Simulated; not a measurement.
# C4H6 (methylenecyclopropane): wB97M-V/def2-SVP

Aim: the electronic atomisation energy of C4H6 (methylenecyclopropane) at wB97M-V/def2-SVP, from 3 runs. 

The calculation is run with an electronic-structure code.

37 further runs of the same task are left out: 37 set aside as unsound or not needed.

### 1 The structure to begin with

The species is C4H6 (10 atoms), meant as a singlet with charge 0. As SMILES, `C=C1CC1`. Geometry: relaxed at PBE0-D4/def2-TZVP.

Bond lengths: C1–C2 1.314 Å, C2–C3 1.458 Å, C2–C4 1.458 Å, C3–C4 1.528 Å, C1–H5 1.085 Å, C1–H6 1.085 Å, C3–H7 1.085 Å, C3–H8 1.085 Å, C4–H9 1.085 Å, C4–H10 1.085 Å. Some angles: C1–C2–C3 148.4°, C1–C2–C4 148.4°, C3–C2–C4 63.2°, C2–C3–C4 58.4°, C2–C4–C3 58.4°, C2–C1–H5 121.2°, C2–C1–H6 121.2°, C2–C3–H7 118.7°, C2–C3–H8 118.7°, C4–C3–H7 117.7°.

### 2 The energy at wB97M-V/def2-SVP

molecule.yaml reads:

```yaml
crystal:
  periodic: [false, false, false]
  atoms:
    - {symbol: C, position_ang: [-1.246550, 0.749310, -0.827290]}
    - {symbol: C, position_ang: [-0.267200, 0.160900, -0.177320]}
    - {symbol: C, position_ang: [0.559730, -1.024530, 0.014480]}
    - {symbol: C, position_ang: [0.756050, 0.233700, 0.858730]}
    - {symbol: H, position_ang: [-1.784520, 0.237140, -1.617880]}
    - {symbol: H, position_ang: [-1.546990, 1.765000, -0.593050]}
    - {symbol: H, position_ang: [0.122140, -1.892780, 0.496620]}
    - {symbol: H, position_ang: [1.316520, -1.257730, -0.727620]}
    - {symbol: H, position_ang: [1.642590, 0.831980, 0.674530]}
    - {symbol: H, position_ang: [0.448240, 0.197000, 1.898790]}
basis:
  gaussian: {orbitals: def2-SVP}
hamiltonian: {xc: {name: wB97M-V}}
accuracy: high
output: {orbitals: {seedname: orbitals}}
```

The run is started by

```sh
$ dft run molecule.yaml --threads 1 --pin off --max-ram 3480MiB --events-out events.jsonl --progress --plain --runs-dir runs
```

Standard output:

```text
Warning: RAYON_NUM_THREADS=1 ignored (pool sized by the plan → 1); use --threads N
Functional definition: wB97M-V
  name "wB97M-V"
  parameter omega = 0.3/bohr
  parameter cx = 0.15
  parameter cx01 = 1.007
  parameter cx10 = 0.259
  parameter css00 = 0.443
  parameter css04 = -1.437
  parameter css10 = -4.535
  parameter css20 = -3.390
  parameter css43 = 4.278
  parameter cos00 = 1.000
  parameter cos10 = 1.358
  parameter cos20 = 2.924
  parameter cos21 = -8.812
  parameter cos60 = -1.390
  parameter cos61 = 9.142
  parameter b = 6.0
  parameter c = 0.01
  gx(w, u) = 1 - cx + cx01*u + cx10*w
  gss(w, u) = css00 + css04*u^4 + css10*w + css20*w^2 + css43*w^4*u^3
  gos(w, u) = cos00 + cos10*w + (cos20 + cos21*u)*w^2 + (cos60 + cos61*u)*w^6
  exchange = spin_sum(e_x_unif_sr(omega)*gx(b97_w, b97_u_x)) + cx*exact_x_sr(omega) + exact_x_lr(omega)
  correlation = spin_sum(e_c_pw_mod_same_spin*gss(b97_w, b97_u_same))
      + integral(e_c_pw_mod_opposite_spin*gos(b97_w_opposite, b97_u_opposite)) + vv10(b, c)
2088 factors; integrals over basis functions are off by at most 3.3e-9 eV
341 factors; integrals over basis functions are off by at most 1.8e-9 eV
mean field evaluation 1: about -4235.6299 eV, gradient 3.2e1 eV
mean field evaluation 2: about -4237.4077 eV, gradient 2.1e1 eV
mean field evaluation 4: about -4238.4642 eV, gradient 1.4e0 eV
mean field evaluation 8: about -4238.4720 eV, gradient 1.7e-2 eV
mean field evaluation 16: about -4238.4720 eV, gradient 1.4e-6 eV
mean field -4238.47202778 eV, -155.7609740813 hartree, gradient 6.9e-8 eV, S^2 0.000000; 0 other end points of the search recorded, 0 dependent functions left out
reference -4238.47203204 eV, -155.7609742379 hartree; 15, 15 occupied and 71, 71 virtual orbitals, 2088 factors
Total energy: -4238.47203204 eV, -155.7609742379 hartree
```

It took 51 s on 1 thread of Arm Neoverse V1, shared host; peak memory 0.5 GiB.

### 3 The C atom at the same level

run.yaml reads:

```yaml
crystal:
  periodic: [false, false, false]
  atoms:
    - {symbol: C, position_ang: [0.000000, 0.000000, 0.000000]}
basis:
  gaussian:
    orbitals: def2-SVP
accuracy: high
hamiltonian:
  xc: {name: wB97M-V}
magnetization:
  spin_polarized: true
  initial_magnetization: 2
```

Run the same way, it converges to -37.79948 Eh (log not shown).

### 4 The H atom, same level

job.yaml reads:

```yaml
crystal:
  periodic: [false, false, false]
  atoms:
    - symbol: H
      position_ang: [0.000000, 0.000000, 0.000000]
basis:
  gaussian: {orbitals: def2-SVP}
hamiltonian: {xc: {name: wB97M-V}}
accuracy: high
magnetization: {spin_polarized: true, initial_magnetization: 1}
```

Run the same way, it converges to -0.49171 Eh (log not shown).

### 5 Outcome

At wB97M-V/def2-SVP:

| quantity | value |
| --- | --- |
| molecule: total energy | -155.76097 Eh |
| molecule: HOMO energy | -9.64 eV |
| molecule: LUMO energy | 2.47 eV |
| molecule: HOMO–LUMO gap | 12.11 eV |
| C atom: total energy | -37.79948 Eh |
| C atom: ⟨S²⟩ | 2.002 |
| H atom: total energy | -0.49171 Eh |
| H atom: ⟨S²⟩ | 0.750 |
| electronic atomisation energy | 43.886 eV |

**Reading.** Taking the molecule apart into free atoms costs 43.89 eV (4234 kJ/mol), before zero-point energy and without spin-orbit coupling.
